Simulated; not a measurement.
# AlV3: one candidate structure

Where does AlV3 go from the start given, BiF3 (D0_3) type (Fm-3m, No. 225)?

Method: DFT PBE, scalar-relativistic, plane waves, PAW.

## 1. The structure to begin with

The structure is cubic, space group Fm-3m (No. 225). The conventional cell has a = 6.172 Å, b = 6.172 Å, c = 6.172 Å, α = 90.00°, β = 90.00°, γ = 90.00°. Al (site symmetry m-3m) is surrounded by 8 V at 2.67 Å. Around V (site symmetry m-3m) lie 8 V at 2.67 Å. Around V (site symmetry -43m) lie 4 Al at 2.67 Å and 4 V at 2.67 Å.

Structure file:

```cif
data_structure
_symmetry_space_group_name_H-M 'P 1'
_symmetry_Int_Tables_number 1
_cell_length_a 4.3642
_cell_length_b 4.3642
_cell_length_c 4.3642
_cell_angle_alpha 60.000
_cell_angle_beta 60.000
_cell_angle_gamma 60.000
_cell_volume 58.78
loop_
_atom_site_label
_atom_site_type_symbol
_atom_site_fract_x
_atom_site_fract_y
_atom_site_fract_z
_atom_site_occupancy
Al1 Al 0.00000 0.00000 0.00000 1
V1 V 0.50000 0.50000 0.50000 1
V2 V 0.25000 0.25000 0.25000 1
V3 V 0.75000 0.75000 0.75000 1
```

This is candidate A: BiF3 (D0_3) type (Fm-3m, No. 225).

## 2. Quick check of gap, pressure and forces (candidate A)

input.yaml reads:

```yaml
crystal:
  lattice:
    - [0.0, 3.0859776135, 3.0859776135]
    - [3.0859776135, 0.0, 3.0859776135]
    - [3.0859776135, 3.0859776135, 0.0]
  atoms:
    - { symbol: Al, position: [0.0, 0.0, 0.0] }
    - { symbol: V, position: [0.5, 0.5, 0.5], spin: 2.0 }
    - { symbol: V, position: [0.25, 0.25, 0.25], spin: 2.0 }
    - { symbol: V, position: [0.75, 0.75, 0.75], spin: 2.0 }
basis:
  ecutwfc: 420
kpoints:
  mp_grid: { grid: [6, 6, 6] }
hamiltonian:
  xc: pbe
scf:
  occupations: { method: gaussian, width: 0.1 }
  lower_state_search: "off"
output:
  forces: true
  stress: true
  eigenvalues: true
  populations: true
magnetization:
  spin_polarized: true
```

On the command line:

```bash
> dft run input.yaml --threads 1 --pin off --max-ram 2560MiB --backend cpu --events-out ev --progress --plain --runs-dir out
```

Log, cut to the lines that bear on the results:

```text
Warning: RAYON_NUM_THREADS=1 ignored (pool sized by the plan → 1); use --threads N
[...]
Pseudopotentials: kind: paw
Pseudopotential: Al, paw, valence charge 3, recommended cutoff 420 eV (normal), Al.paw
Pseudopotential: V, paw, valence charge 13, recommended cutoff 420 eV (normal), V.paw
Functional definition: PBE
[...]
Crystal: 4 atoms, lattice volume = 58.777 Å³
Basis set: ecut = 420 eV, 1139 PW (Γ), exchange–correlation on 60×60×60 points (8 copies of the dense FFT grid, shifted against one another)
Bands: 29, of which v1, the nominal top of the filled ones, is band 21 counted from 1 (20 counted from 0)
Symmetry: 48 space group operations
Space group: Fm-3m (ITA 225), of the structure as read, at distance tolerance 3.9e-5 Å
Magnetic group: BNS 225.116 (UNI 1618), of the structure as read, at distance tolerance 3.9e-5 Å
k-points: 16 of 216
[...]
Starting moments: Σ|m| = 6 μB on 3 of 4 sites
[...]
SCF iter   1: F=—  HF=-9274.290249 eV  |F-HF|=—  |Δ(HF+E_count)|=         —  Δρ=1.11e-1 (↑1.11e-1 ↓6.01e-2)  dr2=2.11e0  dr2_m=3.75e0  M=2.879 μB ∫|m|=2.963 μB  β_m=0.30  ethr=3.10e-3  ⟨swp⟩=4.6  Hψ=3173  notcnv=0
[...]
spin=Collinear: Kerker preconditioning applied to the charge; magnetization (m = ρ↑ − ρ↓) channel mixes plain (no charge-response kernel on spin).
[...]
spin-set hold released at iteration 12 (site moments contracting): the magnetisation degrees of freedom join the quasi-Newton model from the next iteration; the mixer history was flushed
[...]
SCF iter  24: F=-9275.034920 eV  HF=-9275.034920 eV  |F-HF|=1.31e-10  |Δ(HF+E_count)|=  5.95e-10  Δρ=2.09e-7 (↑2.08e-7 ↓2.09e-7)  dr2=1.43e-10  dr2_m=1.93e-12  M=-0.000 μB ∫|m|=0.000 μB  ethr=1.00e-12  ⟨swp⟩=1.0  Hψ=2588  notcnv=0
WARN: the starting moments were not kept: the SCF closed with an absolute magnetisation of 7.6e-6 μB, where they sum to 6 μB in size (3 sites). That is at most 0.1 of that sum. Measured as dr2_m measures the in/out step, that magnetisation stands 1.5e-11 eV from none, at or under the [...]
SCF converged after 24 iterations
Magnetization: -0.0000 μB (21.0000 up, 21.0000 down)
Absolute magnetization: 0.0000 μB (∫|ρ↑−ρ↓|, with the PAW one-centre terms)
Spin contamination: 0.0000 ħ² per cell (⟨S²⟩ above its minimum at these occupations)
Per-site moments (μB) at R_I (Å): [(-9.842605474254882e-8, 1.1024206911304433), (1.2025844252189011e-6, 1.1024206911304437), (-2.806706530503708e-6, 1.1024206911304437), (-2.806706530504397e-6, 1.1024206911304433)]
Free energy (F): -9275.034920 eV
[...]
E sigma→0 (E₀):  -9275.025747 eV
Entropy (-TS):   -0.018345 eV (-4.586 meV/atom)
Fermi energy:    13.420910 eV
[...]
--- Forces (eV/Å), atoms counted from 1 ---
  atom   1  Al    -0.00000000     0.00000000     0.00000000
  atom   2  V      0.00000000     0.00000000     0.00000000
  atom   3  V     -0.00000000    -0.00000000    -0.00000000
  atom   4  V     -0.00000000    -0.00000000     0.00000000
[...]
--- Stress (GPa, compression-positive) ---
       -8.363066      -0.000000       0.000000
       -0.000000      -8.363066       0.000000
        0.000000      -0.000000      -8.363066
  P = ⅓ Tr σ = -8.3631 GPa (-83.631 kbar)
--- Band table (eV; the first three rows and the last of 32) ---
[...]
--- Löwdin populations: 4 sites ---
  site symbol       q [e]    m [muB]
     0     Al      3.8645     0.0000
     1      V     12.7054     0.0000
     2      V     12.5101    -0.0000
     3      V     12.5101    -0.0000
  spilling = 0.009757 (of n_electrons = 42.000000)
```

Wall time 7.2 s (1 thread of Arm Neoverse V1, shared host); peak memory 0.33 GiB.

Per atom:

```
atom  Löwdin electrons
 Al1              3.86
  V2             12.71
  V3             12.51
  V4             12.51
```

The Löwdin counts miss 0.41 of the 42 electrons, which the atomic orbitals do not span, so they are no charges.

From the probe: pressure -8.4 GPa, largest force 0.00 eV/Å, gap on this mesh none (metal). With stress or forces this large, a rough relaxation on a coarse mesh goes ahead of the careful one.

## 3. A loose first relaxation (candidate A)

input.yaml reads:

```yaml
crystal:
  lattice:
    - [0.0, 3.0859776135, 3.0859776135]
    - [3.0859776135, 0.0, 3.0859776135]
    - [3.0859776135, 3.0859776135, 0.0]
  atoms:
    - { symbol: Al, position: [0.0, 0.0, 0.0] }
    - { symbol: V, position: [0.5, 0.5, 0.5] }
    - { symbol: V, position: [0.25, 0.25, 0.25] }
    - { symbol: V, position: [0.75, 0.75, 0.75] }
basis:
  ecutwfc: 420
kpoints:
  mp_grid: { grid: [6, 6, 6] }
hamiltonian:
  xc: pbe
scf:
  occupations: { method: gaussian, width: 0.1 }
  lower_state_search: "off"
output:
  forces: true
  stress: true
  eigenvalues: true
relax:
  adjacent_minimum: "off"
  f_tol: 0.04
  max_steps: 70
  cell: { stress_tol: 0.4 }
```

On the command line:

```bash
> dft run input.yaml --threads 1 --pin off --max-ram 2560MiB --backend cpu --events-out ev --progress --plain --runs-dir out
```

Log:

```text
Warning: RAYON_NUM_THREADS=1 ignored (pool sized by the plan → 1); use --threads N
Engine: dft, aarch64-unknown-linux-gnu
[... 4 set-up lines as earlier in the session ...]
  parameter kappa = 0.804
  parameter beta = 0.06672455060314922
  exchange = pbe_x(kappa = kappa, mu = beta*pi^2/3)
  correlation = pbe_c(beta = beta)
Crystal: 4 atoms, lattice volume = 58.777 Å³
Basis set: ecut = 420 eV, 1139 PW (Γ), exchange–correlation on 60×60×60 points (8 copies of the dense FFT grid, shifted against one another)
Bands: 26, of which v1, the nominal top of the filled ones, is band 21 counted from 1 (20 counted from 0)
[... 2 set-up lines as earlier in the session ...]
k-points: 16 of 216
Non-local potential: Al, projectors of the file, l = 0: 2, l = 1: 2, l = 2: 1
Non-local potential: V, projectors of the file, l = 0: 3, l = 1: 2, l = 2: 3, l = 3: 1
PAW form: soft (Blöchl's): semilocal exchange-correlation on the pseudo side does not see the compensation charge
PAW one-centre angular grid: Al, 110 points (default); XC on 64 Gauss nodes
PAW one-centre angular grid: V, 590 points (default); XC on 64 Gauss nodes
Initial density: superposition of atomic densities (neutral atoms: chi_scale 0, normalization atom), corrected by the library's trained network
Initial wavefunctions: pseudopotential atomic-orbital guess
Functional: x = pbe(κ = 0.804, μ = 0.2195149727645171), c = pbe(β = 0.06672455060314922)
SCF iter   1: F=—  HF=-9275.038050 eV  |F-HF|=—  |Δ(HF+E_count)|=         —  Δρ=1.01e-2  dr2=7.58e-2  ethr=1.77e-3  ⟨swp⟩=5.0  Hψ=1525  notcnv=0
preconditioner: auto → Kerker (q_TF=auto, 2.580 Å⁻¹)  [metal: Δε(μ)=0.032 eV  Ē_g=3.172 eV  σ=0.100 eV  W_gap=0.18  n_scr=14 (ndim 8)  ℏωp=20.5 eV  f_vac=0.000  D(μ)=3.54/eV (n_scr^D=26)]
SCF iter   2: F=—  HF=-9275.034824 eV  |F-HF|=—  |Δ(HF+E_count)|=   3.23e-3  Δρ=2.68e-3  dr2=2.50e-3  ethr=1.81e-4  ⟨swp⟩=1.0  Hψ=544  notcnv=0
SCF iter   3: F=—  HF=-9275.034858 eV  |F-HF|=—  |Δ(HF+E_count)|=   3.40e-5  Δρ=1.11e-3  dr2=3.59e-4  ethr=5.95e-6  ⟨swp⟩=1.4  Hψ=421  notcnv=0  defer=1
SCF iter   4: F=—  HF=-9275.034894 eV  |F-HF|=—  |Δ(HF+E_count)|=   3.60e-5  Δρ=1.95e-4  dr2=2.38e-5  ethr=8.55e-7  ⟨swp⟩=2.0  Hψ=531  notcnv=0  defer=1
SCF iter   5: F=—  HF=-9275.034920 eV  |F-HF|=—  |Δ(HF+E_count)|=   2.60e-5  Δρ=6.09e-5  dr2=2.45e-6  ethr=5.67e-8  ⟨swp⟩=2.2  Hψ=572  notcnv=0  defer=1
SCF iter   6: F=—  HF=-9275.034920 eV  |F-HF|=—  |Δ(HF+E_count)|=   4.14e-7  Δρ=2.50e-5  dr2=4.72e-7  ethr=5.83e-9  ⟨swp⟩=2.0  Hψ=551  notcnv=0  defer=1
SCF iter   7: F=-9275.034920 eV  HF=-9275.034920 eV  |F-HF|=2.20e-8  |Δ(HF+E_count)|=   3.78e-8  Δρ=5.79e-6  dr2=2.79e-8  ethr=2.38e-10  ⟨swp⟩=5.6  Hψ=1316  notcnv=0
SCF 1 converged in 7 iterations: F = -9275.034920 eV  dr2 = 2.79e-8
relax step   1: F+E_penalty+E_count = -9275.03491966 eV  Δ(F+E_penalty+E_count) = +0.000e0 eV  max|allowed force component| = 4.163e-17 eV/Å  Δτ_max = 0.0000 Å  P = -8.363 GPa  Ω = 58.777 Å³  (7 SCF iters, dr2 threshold 1.00e-7 eV, accepted)
Crystal: 4 atoms, lattice volume = 54.374 Å³
Basis set: ecut = 420 eV, 1067 PW (Γ), exchange–correlation on 60×60×60 points (8 copies of the dense FFT grid, shifted against one another)
Initial density: handed on by an earlier stage of this run
Initial wavefunctions: those handed on with the density
iter 1 solved again at ethr=1.00e-4 eV; its pass at ethr=3.10e-3 eV (dr2=4.21e-2 eV) is discarded
SCF iter   1: F=—  HF=-9275.117741 eV  |F-HF|=—  |Δ(HF+E_count)|=         —  Δρ=8.10e-3  dr2=4.26e-2  ethr=1.00e-4  ⟨swp⟩=1.1  Hψ=2242  notcnv=0
preconditioner: auto → Kerker (q_TF=auto, 2.613 Å⁻¹)  [metal: Δε(μ)=0.058 eV  Ē_g=3.436 eV  σ=0.100 eV  W_gap=0.30  n_scr=14 (ndim 8)  ℏωp=21.4 eV  f_vac=0.000  D(μ)=3.23/eV (n_scr^D=26)]
SCF iter   2: F=—  HF=-9275.111643 eV  |F-HF|=—  |Δ(HF+E_count)|=   6.10e-3  Δρ=2.31e-3  dr2=2.54e-3  ethr=1.00e-4  ⟨swp⟩=2.0  Hψ=579  notcnv=0
SCF iter   3: F=—  HF=-9275.111601 eV  |F-HF|=—  |Δ(HF+E_count)|=   4.20e-5  Δρ=1.06e-3  dr2=4.72e-4  ethr=6.04e-6  ⟨swp⟩=2.0  Hψ=516  notcnv=0
SCF iter   4: F=—  HF=-9275.111605 eV  |F-HF|=—  |Δ(HF+E_count)|=   3.31e-6  Δρ=2.41e-4  dr2=4.62e-5  ethr=1.12e-6  ⟨swp⟩=2.0  Hψ=561  notcnv=0
SCF iter   5: F=—  HF=-9275.111620 eV  |F-HF|=—  |Δ(HF+E_count)|=   1.50e-5  Δρ=1.00e-4  dr2=4.09e-6  ethr=1.10e-7  ⟨swp⟩=2.0  Hψ=561  notcnv=0
SCF iter   6: F=—  HF=-9275.111619 eV  |F-HF|=—  |Δ(HF+E_count)|=   9.28e-7  Δρ=4.33e-5  dr2=1.26e-6  ethr=9.74e-9  ⟨swp⟩=2.0  Hψ=607  notcnv=0
SCF iter   7: F=-9275.111619 eV  HF=-9275.111619 eV  |F-HF|=2.77e-8  |Δ(HF+E_count)|=   2.09e-7  Δρ=7.31e-6  dr2=3.93e-8  ethr=9.52e-10  ⟨swp⟩=5.2  Hψ=1554  notcnv=0
the search or the solves at the SCF's close seem to have found levels that the self-consistency loop had missed (the run counts 1). By its estimate they hold under 1e-12 electrons; where the run keeps them, the occupations were computed again with them
SCF 2 converged in 7 iterations: F = -9275.111619 eV  dr2 = 3.93e-8
relax step   2: F+E_penalty+E_count = -9275.11161862 eV  Δ(F+E_penalty+E_count) = -7.670e-2 eV  max|allowed force component| = 2.405e-16 eV/Å  Δτ_max = 0.0000 Å  P = +3.709 GPa  Ω = 54.374 Å³  energy of the carried Pulay correction = +1.873e-3 eV  (7 SCF iters, dr2 threshold 4.00e-7 eV, accepted)
Crystal: 4 atoms, lattice volume = 55.655 Å³
iter 1 solved again at ethr=9.70e-6 eV; its pass at ethr=3.10e-3 eV (dr2=4.08e-3 eV) is discarded
SCF iter   1: F=—  HF=-9275.124857 eV  |F-HF|=—  |Δ(HF+E_count)|=         —  Δρ=2.46e-3  dr2=4.16e-3  ethr=9.70e-6  ⟨swp⟩=1.1  Hψ=2187  notcnv=0
preconditioner: auto → Kerker (q_TF=auto, 2.603 Å⁻¹)  [metal: Δε(μ)=0.087 eV  Ē_g=3.322 eV  σ=0.100 eV  W_gap=0.39  n_scr=14 (ndim 8)  ℏωp=21.1 eV  f_vac=0.000  D(μ)=3.51/eV (n_scr^D=26)]
SCF iter   2: F=—  HF=-9275.124315 eV  |F-HF|=—  |Δ(HF+E_count)|=   5.42e-4  Δρ=7.22e-4  dr2=2.71e-4  ethr=9.70e-6  ⟨swp⟩=2.0  Hψ=511  notcnv=0
SCF iter   3: F=—  HF=-9275.124354 eV  |F-HF|=—  |Δ(HF+E_count)|=   3.91e-5  Δρ=3.17e-4  dr2=4.50e-5  ethr=6.44e-7  ⟨swp⟩=2.0  Hψ=514  notcnv=0
SCF iter   4: F=—  HF=-9275.124355 eV  |F-HF|=—  |Δ(HF+E_count)|=   2.44e-7  Δρ=7.99e-5  dr2=4.86e-6  ethr=1.07e-7  ⟨swp⟩=2.0  Hψ=561  notcnv=0
SCF iter   5: F=—  HF=-9275.124353 eV  |F-HF|=—  |Δ(HF+E_count)|=   1.53e-6  Δρ=3.64e-5  dr2=5.68e-7  ethr=1.16e-8  ⟨swp⟩=2.0  Hψ=561  notcnv=0
SCF iter   6: F=-9275.124353 eV  HF=-9275.124353 eV  |F-HF|=1.46e-7  |Δ(HF+E_count)|=   1.05e-7  Δρ=1.50e-5  dr2=1.57e-7  ethr=9.52e-10  ⟨swp⟩=4.9  Hψ=1492  notcnv=0
the search or the solves at the SCF's close seem to have found levels that the self-consistency loop had missed (the run counts 2). By its estimate they hold under 1e-12 electrons; where the run keeps them, the occupations were computed again with them
SCF 3 converged in 6 iterations: F = -9275.124353 eV  dr2 = 1.57e-7
relax step   3: F+E_penalty+E_count = -9275.12435291 eV  Δ(F+E_penalty+E_count) = -1.273e-2 eV  max|allowed force component| = 2.660e-16 eV/Å  Δτ_max = 0.0000 Å  P = -0.307 GPa  Ω = 55.655 Å³  energy of the carried Pulay correction = +1.313e-3 eV  (6 SCF iters, dr2 threshold 4.00e-7 eV, accepted)
Initial wavefunctions: pseudopotential atomic-orbital guess (no wavefunctions were taken with the density)
iter 1 solved again at ethr=1.03e-7 eV; its pass at ethr=3.10e-3 eV (dr2=4.34e-5 eV) is discarded
SCF iter   1: F=—  HF=-9275.122928 eV  |F-HF|=—  |Δ(HF+E_count)|=         —  Δρ=1.04e-4  dr2=8.32e-7  ethr=1.03e-7  ⟨swp⟩=3.0  Hψ=2555  notcnv=0
preconditioner: auto → Kerker (q_TF=auto, 2.603 Å⁻¹)  [metal: Δε(μ)=0.050 eV  Ē_g=3.333 eV  σ=0.100 eV  W_gap=0.26  n_scr=14 (ndim 8)  ℏωp=21.1 eV  f_vac=0.000  D(μ)=3.46/eV (n_scr^D=26)]
SCF iter   2: F=—  HF=-9275.122961 eV  |F-HF|=—  |Δ(HF+E_count)|=   3.35e-5  Δρ=5.94e-5  dr2=5.82e-7  ethr=1.98e-9  ⟨swp⟩=2.0  Hψ=754  notcnv=0
SCF iter   3: F=—  HF=-9275.122962 eV  |F-HF|=—  |Δ(HF+E_count)|=   4.17e-7  Δρ=1.53e-5  dr2=2.63e-8  ethr=1.39e-9  ⟨swp⟩=2.0  Hψ=529  notcnv=0
SCF iter   4: F=—  HF=-9275.122962 eV  |F-HF|=—  |Δ(HF+E_count)|=   1.68e-8  Δρ=2.68e-6  dr2=3.07e-9  ethr=6.26e-11  ⟨swp⟩=2.0  Hψ=705  notcnv=0
iter 5 did not close the SCF: its close was put off for the readings that it lacked (scf_convergence_deferred on its scf_iter line)
SCF iter   5: F=-9275.122962 eV  HF=-9275.122962 eV  |F-HF|=5.69e-10  |Δ(HF+E_count)|=   1.43e-9  Δρ=1.18e-6  dr2=7.64e-10  ethr=7.32e-12  ⟨swp⟩=2.1  Hψ=538  notcnv=0
SCF iter   6: F=-9275.122962 eV  HF=-9275.122962 eV  |F-HF|=4.55e-11  |Δ(HF+E_count)|=  1.15e-10  Δρ=3.43e-7  dr2=7.13e-11  ethr=1.82e-12  ⟨swp⟩=2.0  Hψ=1191  notcnv=0
SCF 4 converged in 6 iterations: F = -9275.122962 eV  dr2 = 7.13e-11
relax step   4: F+E_penalty+E_count = -9275.12296159 eV  Δ(F+E_penalty+E_count) = +1.391e-3 eV  max|allowed force component| = 2.729e-16 eV/Å  Δτ_max = 0.0000 Å  P = -0.302 GPa  Ω = 55.655 Å³  stress off target by 3.02e-1 GPa  SCF on the basis re-selected at this cell (its energy is not comparable with the rows above)  (6 SCF iters)
basis re-selected at this cell: Δ(F+E_penalty+E_count) = +1.391e-3 eV, ΔP = +0.004 GPa vs the last step (what re-selecting the basis moved, of the pressure what is left beyond the Pulay correction that the steps carried, after the strain that the cell walked since its last selection, with what the two solves' SCF thresholds leave and, on support functions, any second-order correction that the steps lacked; it is no measure of the basis error at this ecutwfc). This SCF's stress stands 3.02e-1 GPa from its target on what of the cell is left free (relax.cell.stress_tol is 4.00e-1 GPa) and its largest allowed force component is 2.73e-16 eV/Å (relax.f_tol is 4.00e-2 eV/Å): within both
SCF converged after 6 iterations
Free energy (F): -9275.122962 eV
Harris-Foulkes:  -9275.122962 eV  (|F-HF|=4.55e-11)
Internal energy: -9275.105672 eV  (E = F + TS)
E sigma→0 (E₀):  -9275.114317 eV
Entropy (-TS):   -0.017290 eV (-4.322 meV/atom)
Fermi energy:    14.311297 eV
--- Per-component energies (eV) ---
  E_band       = -498.857045
  E_kinetic    = 1031.912552
  E_local      = -3321.749741  (includes V_loc(G=0)·N_el)
  E_nonlocal   = -126.166468
  E_hartree    = 1519.777736
  E_xc         = -431.448210
  E_vxc        = -525.483739  (∫ρ·V_xc dr)
  E_paw        = -3805.830251  (= ΣΔE_a)
  E_vpaw       = -596.926173  (= ΣTr[D̂ρ^β])
  E_aug_tail   = 0.000786  (compensation charges beyond the density's cutoff)
  E_ewald      = -4141.602076
  E_smearing   = -0.017290  (= −TS)
  E_closure    = 0.000000  (closes the sum)
  Σ components = -9275.122962   (vs F -9275.122962, Δ=0.00e0)
--- Forces (eV/Å), atoms counted from 1 ---
  atom   1  Al    -0.00000000     0.00000000    -0.00000000
  atom   2  V      0.00000000     0.00000000    -0.00000000
  atom   3  V      0.00000000     0.00000000     0.00000000
  atom   4  V     -0.00000000    -0.00000000    -0.00000000
  max |Σ_I F_I| component: 1.11e-16 eV/Å
--- Stress (GPa, compression-positive) ---
       -0.302216       0.000000      -0.000000
        0.000000      -0.302216      -0.000000
       -0.000000      -0.000000      -0.302216
  P = ⅓ Tr σ = -0.3022 GPa (-3.022 kbar)
--- Band table (eV; the first three rows and the last of 16) ---
  k-point 0: bands = ["-49.6765", "-49.6130", "-49.1814", "-23.5469", "-23.5469", "-23.5469", "-23.5152", "-23.5152", "-23.5152", "-22.9850", "-22.9850", "-22.9850", "6.0254", "11.9158", "11.9158", "12.0181", "12.0181", "12.0181", "13.7959", "13.7959", "13.7959", "15.9411", "15.9411", "15.9411", "16.6745", "16.6745"]
  k-point 1: bands = ["-49.6698", "-49.6157", "-49.1856", "-23.5865", "-23.5654", "-23.5654", "-23.5032", "-23.5032", "-23.4681", "-22.9950", "-22.9787", "-22.9787", "6.3896", "11.7156", "11.7454", "11.7454", "12.4817", "12.4817", "13.6111", "13.7257", "13.7257", "15.4970", "15.6052", "15.6052", "16.6135", "16.6135"]
  k-point 2: bands = ["-49.6538", "-49.6234", "-49.1942", "-23.5900", "-23.5888", "-23.5888", "-23.4925", "-23.4925", "-23.4616", "-23.0032", "-22.9663", "-22.9663", "7.3866", "10.7643", "11.7995", "11.7995", "13.0833", "13.0833", "13.2102", "13.6342", "13.6342", "14.9781", "14.9781", "15.0473", "16.5231", "16.5231"]
  k-point 15: bands = ["-49.6367", "-49.6298", "-49.2052", "-23.6999", "-23.6350", "-23.5723", "-23.5013", "-23.4124", "-23.4053", "-23.0261", "-22.9621", "-22.9400", "8.8295", "10.4348", "11.2458", "11.8069", "12.9258", "13.3431", "13.5818", "13.6619", "14.0079", "14.4833", "14.8065", "15.3625", "15.8437", "16.3130"]
--- Relaxed structure (3 steps of the walk, 3 accepted, 1 SCFs on fresh bases) ---
  F+E_penalty+E_count = -9275.12296159 eV   max|allowed force component| = 2.729e-16 eV/Å   (the final SCF, on the basis selected at the relaxed cell)
  cell:  # Å, volume = 55.6551 Å³
    - [2.7546855052841785e-34, 3.0303426424600204, 3.0303426424600204]
    - [3.0303426424600204, -3.395587768796827e-34, 3.0303426424600204]
    - [3.0303426424600204, 3.0303426424600204, 1.3813235120427888e-34]
  atoms:
    - { symbol: Al, position: [-2.898750990321008e-33, 2.416949715597641e-33, 1.3796833348915503e-33] }
    - { symbol: V, position: [0.49999999999999994, 0.49999999999999994, 0.49999999999999994] }
    - { symbol: V, position: [0.24999999999999997, 0.24999999999999997, 0.24999999999999997] }
    - { symbol: V, position: [0.75, 0.75, 0.75] }
```

It took 6.5 s on 1 thread of Arm Neoverse V1, shared host; peak memory 0.33 GiB.

The steps of the relaxation:

```
step  energy from step 1 (eV/cell)  largest force component (eV/Å)  pressure (GPa)  volume (Å³)
   1                        0.0000                          0.0000           -8.36        58.78
   2                       -0.0767                          0.0000            3.71        54.37
   3                       -0.0894                          0.0000           -0.31        55.66
   4                       -0.0880                          0.0000           -0.30        55.66
```

Step 1 is the start. Step 4 repeats the geometry before it on a plane-wave basis chosen anew for that cell, so its energy need not be comparable with the rows above.

Lengths and angles in the start's conventional setting:

|  | before | after | change |
| --- | --- | --- | --- |
| a (Å) | 6.172 | 6.061 | -1.8 % |
| b (Å) | 6.172 | 6.061 | -1.8 % |
| c (Å) | 6.172 | 6.061 | -1.8 % |
| volume (Å³/atom) | 14.69 | 13.91 | -5.3 % |
| shortest distance (Å) | 2.673 | 2.624 | -1.8 % |
| space group (0.01 Å) | Fm-3m | Fm-3m | same |

Forces and stress were held to the start's 48 operations: a distortion of lower symmetry was not tested.

(Continued in part 2 of 2.)
